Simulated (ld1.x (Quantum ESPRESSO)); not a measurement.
# Ce: generating and testing a TM potential

Do these settings give a usable potential? It is generated, then checked for transferability, scattering, ghosts and hardness.

Program: ld1.x (Quantum ESPRESSO) 7.5. Reference atom: PBEsol, scalar-relativistic, spherical and spin-unpolarised. All values are calculated.

### Step 1. Starting point

Typed settings, in words:

- element: cerium (Ce, Z = 58)
- type: norm-conserving Troullier–Martins (Kleinman–Bylander form)
- frozen core: [Xe]
- valence charge: 4
- reference configuration: 4f1 5d1 6s1.5 6p0 (charge +0.5)
- partial waves: 6s (bound): rc 3.82 bohr; 6p (bound, empty): rc 3.80 bohr; 5d (bound): rc 3.15 bohr; 4f (bound): rc 1.65 bohr
- local potential: all-electron potential smoothed inside 3.45 bohr (lloc = -1)
- core correction: not asked for

### Step 2. Generating the potential

Ce.in reads:

```
 &input
   title='Ce', zed=58., rel=1, dft='PBESOL', iswitch=3,
   config='[Xe] 4f1 5d1 6s1.5 6p0',
   nld=4, rlderiv=4.15, eminld=-3.0, emaxld=5.0, deld=0.02
 /
 &inputp
   pseudotype=2, tm=.true., lloc=-1, rcloc=3.45,
   nlcc=.false.,
   file_pseudopw='Ce.UPF', file_wfcaegen='ae.wfc', file_wfcncgen='nc.wfc', file_beta='beta', file_chi='chi'
 /
4
6S  1  0   1.50   0.00  3.82  3.82  0.0
6P  2  1   0.00   0.00  3.80  3.80  0.0
5D  3  2   1.00   0.00  3.15  3.15  0.0
4F  4  3   1.00   0.00  1.65  1.65  0.0
 &test
   configts(1)='4f1 5d1 6s1.5 6p0'
 /
```

Run with:

```sh
$ ld1.x < Ce.in > Ce.out
```

Output in Ce.out (without the banner and most projector matrices):

```text
     Program LD1 v.7.5
     --------------------------- All-electron run ----------------------------

     Ce
     scalar relativistic calculation

     atomic number is 58.00
     dft =PBESOL   lsd =0 sic =0 latt =0  beta=0.20 tr2=1.0E-14
     Exchange-correlation= PBESOL
                           (   1   4  10   8   0   0   0)
     mesh =1255 r(mesh) = 100.94310 a.u. xmin = -7.00 dx = 0.01250
     1 Ry =  13.60569312 eV, c = 137.03599908

     n l     nl                  e(Ry)          e(Ha)          e(eV)
     1 0     1S 1( 2.00)     -2958.7414     -1479.3707    -40255.7277
     2 0     2S 1( 2.00)      -473.9354      -236.9677     -6448.2193
     2 1     2P 1( 6.00)      -424.5321      -212.2660     -5776.0530
     3 0     3S 1( 2.00)      -102.2024       -51.1012     -1390.5345
     3 1     3P 1( 6.00)       -86.4928       -43.2464     -1176.7945
     4 0     4S 1( 2.00)       -20.8318       -10.4159      -283.4308
     4 1     4P 1( 6.00)       -15.7027        -7.8514      -213.6467
     3 2     3D 1(10.00)       -64.1658       -32.0829      -873.0199
     5 0     5S 1( 2.00)        -3.1929        -1.5965       -43.4420
     5 1     5P 1( 6.00)        -1.9146        -0.9573       -26.0497
     4 2     4D 1(10.00)        -8.3224        -4.1612      -113.2317
     4 3     4F 1( 1.00)        -0.6064        -0.3032        -8.2506
     5 2     5D 1( 1.00)        -0.4207        -0.2103        -5.7239
     6 0     6S 1( 1.50)        -0.4472        -0.2236        -6.0844
     6 1     6P 1( 0.00)        -0.2441        -0.1221        -3.3212

     final scf error:  9.2E-15 reached in  31 iterations

     Etot =  -17714.018638 Ry,   -8857.009319 Ha, -241011.501568 eV

     Ekin =   18774.700081 Ry,    9387.350040 Ha,  255442.807772 eV
     Encl =  -42904.845561 Ry,  -21452.422780 Ha, -583750.162192 eV
     Eh   =    6827.621739 Ry,    3413.810869 Ha,   92894.526139 eV
     Exc  =    -411.494897 Ry,    -205.747448 Ha,   -5598.673287 eV

     normalization and overlap integrals

     s(1S/1S) =  1.000000  <r> =   0.0246  <r2> =    0.0008  r(max) =   0.0158
     s(2S/2S) =  1.000000  <r> =   0.1052  <r2> =    0.0131  r(max) =   0.0887
     s(2P/2P) =  1.000000  <r> =   0.0924  <r2> =    0.0104  r(max) =   0.0717
     s(3S/3S) =  1.000000  <r> =   0.2788  <r2> =    0.0888  r(max) =   0.2534
     s(3P/3P) =  1.000000  <r> =   0.2768  <r2> =    0.0888  r(max) =   0.2502
     s(4S/4S) =  1.000000  <r> =   0.6375  <r2> =    0.4584  r(max) =   0.5928
     s(4P/4P) =  1.000000  <r> =   0.6750  <r2> =    0.5179  r(max) =   0.6154
     s(3D/3D) =  1.000000  <r> =   0.2537  <r2> =    0.0758  r(max) =   0.2049
     s(5S/5S) =  1.000000  <r> =   1.5164  <r2> =    2.5831  r(max) =   1.3697
     s(5P/5P) =  1.000000  <r> =   1.7579  <r2> =    3.5019  r(max) =   1.5520
     s(4D/4D) =  1.000000  <r> =   0.7445  <r2> =    0.6428  r(max) =   0.6551
     s(4F/4F) =  1.000000  <r> =   1.1015  <r2> =    1.6091  r(max) =   0.7061
     s(5D/5D) =  1.000000  <r> =   2.8238  <r2> =    9.4844  r(max) =   2.1480
     s(6S/6S) =  1.000000  <r> =   4.1298  <r2> =   19.1716  r(max) =   3.6312
     s(6P/6P) =  1.000000  <r> =   5.3006  <r2> =   31.7395  r(max) =   4.6046

     ------------------------ End of All-electron run ------------------------

     --------------------- Generating NC pseudopotential ---------------------

      Generating local potential from pseudized AE potential:
      Matching radius rcloc =   3.4500

      Local pseudo, rcloc= 3.454 Estimated cut-off energy=     1.97 Ry

      Wfc   6S  rcut= 3.817  Using Troullier-Martins method

      Wfc   6P  rcut= 3.817  Using Troullier-Martins method

      Wfc   5D  rcut= 3.125  Using Troullier-Martins method

      Wfc   4F  rcut= 1.632  Using Troullier-Martins method

     ------------------- End of pseudopotential generation -------------------

     [... the all-electron block is printed once more ...]


     Computing logarithmic derivative in   4.14054
     Message from routine run_pseudo:
     Warning: convergence not achieved
     Computing logarithmic derivative in   4.14054
     Computing the partial wave expansion
     R is outside the sphere for l=    0 j= 0.00
     R is outside the sphere for l=    1 j= 0.00
     R is outside the sphere for l=    2 j= 0.00
     R is outside the sphere for l=    3 j= 0.00

     ---------------------- Testing the pseudopotential ----------------------

     Ce
     scalar relativistic calculation

     atomic number is 58.00   valence charge is  4.00
     dft =PBESOL   lsd =0 sic =0 latt =0  beta=0.20 tr2=1.0E-14
     mesh =1255 r(mesh) = 100.94310 xmin = -7.00 dx = 0.01250

     n l     nl             e AE (Ry)        e PS (Ry)    De AE-PS (Ry)
     4 3     4F   1( 1.00)       -0.60641       -0.60640       -0.00000
     3 2     5D   1( 1.00)       -0.42070       -0.42070        0.00000
     1 0     6S   1( 1.50)       -0.44719       -0.44719        0.00000
     2 1     6P   1( 0.00)       -0.24410       -0.24410       -0.00000

     eps = 8.0E-11  iter =201

     Etot =  -17714.018638 Ry,   -8857.009319 Ha, -241011.501568 eV
     Etotps =    -5.226747 Ry,      -2.613373 Ha,     -71.113512 eV

     Ekin =      20.092436 Ry,      10.046218 Ha,     273.371518 eV
     Encl =     -11.867815 Ry,      -5.933907 Ha,    -161.469845 eV
     Ehrt =       3.970683 Ry,       1.985342 Ha,      54.023897 eV
     Ecxc =      -1.502281 Ry,      -0.751141 Ha,     -20.439576 eV
     Epseu=     -15.919770 Ry,      -7.959885 Ha,    -216.599506 eV

     ---------------------- End of pseudopotential test ----------------------
```

Wall time 3.5 s (1 thread of Neoverse-V1, shared host). This counts the later configuration tests of the new file too.

All-electron and pseudo partial waves u(r) = r·R(r), from the program's wave files:

```
r (bohr)   4f AE   4f PS    5d AE   5d PS
   0.191  0.2113  0.0260   0.1691  0.0025
   0.382  0.6692  0.2892  -0.1512  0.0194
   0.573  0.9130  0.7893  -0.2846  0.0610
   0.764  0.9471  1.0794  -0.1680  0.1306
   0.955  0.8795  1.0158   0.0377  0.2237
   1.146  0.7782  0.8302   0.2379  0.3288
   1.337  0.6734  0.6806   0.3983  0.4319
   1.528  0.5758  0.5758   0.5125  0.5200
   1.719  0.4890  0.4890   0.5853  0.5847
   1.910  0.4137  0.4137   0.6248  0.6236
   2.101  0.3495  0.3495   0.6392  0.6390
   2.292  0.2953  0.2953   0.6356  0.6359
   2.483  0.2497  0.2497   0.6197  0.6200
   2.674  0.2115  0.2115   0.5960  0.5961
   2.865  0.1795  0.1795   0.5674  0.5674
   3.056  0.1528  0.1528   0.5362  0.5362
   3.247  0.1304  0.1304   0.5040  0.5040
   3.438  0.1116  0.1116   0.4715  0.4715
   3.629  0.0957  0.0957   0.4395  0.4395
   3.820  0.0822  0.0822   0.4082  0.4082
   4.011  0.0707  0.0707   0.3780  0.3780
   4.202  0.0609  0.0609   0.3491  0.3491
   4.393  0.0525  0.0525   0.3214  0.3214
   4.584  0.0453  0.0453   0.2952  0.2952
   4.775  0.0391  0.0391   0.2704  0.2704
   4.966  0.0337  0.0337   0.2470  0.2470
```

[end of part 1 of 2]
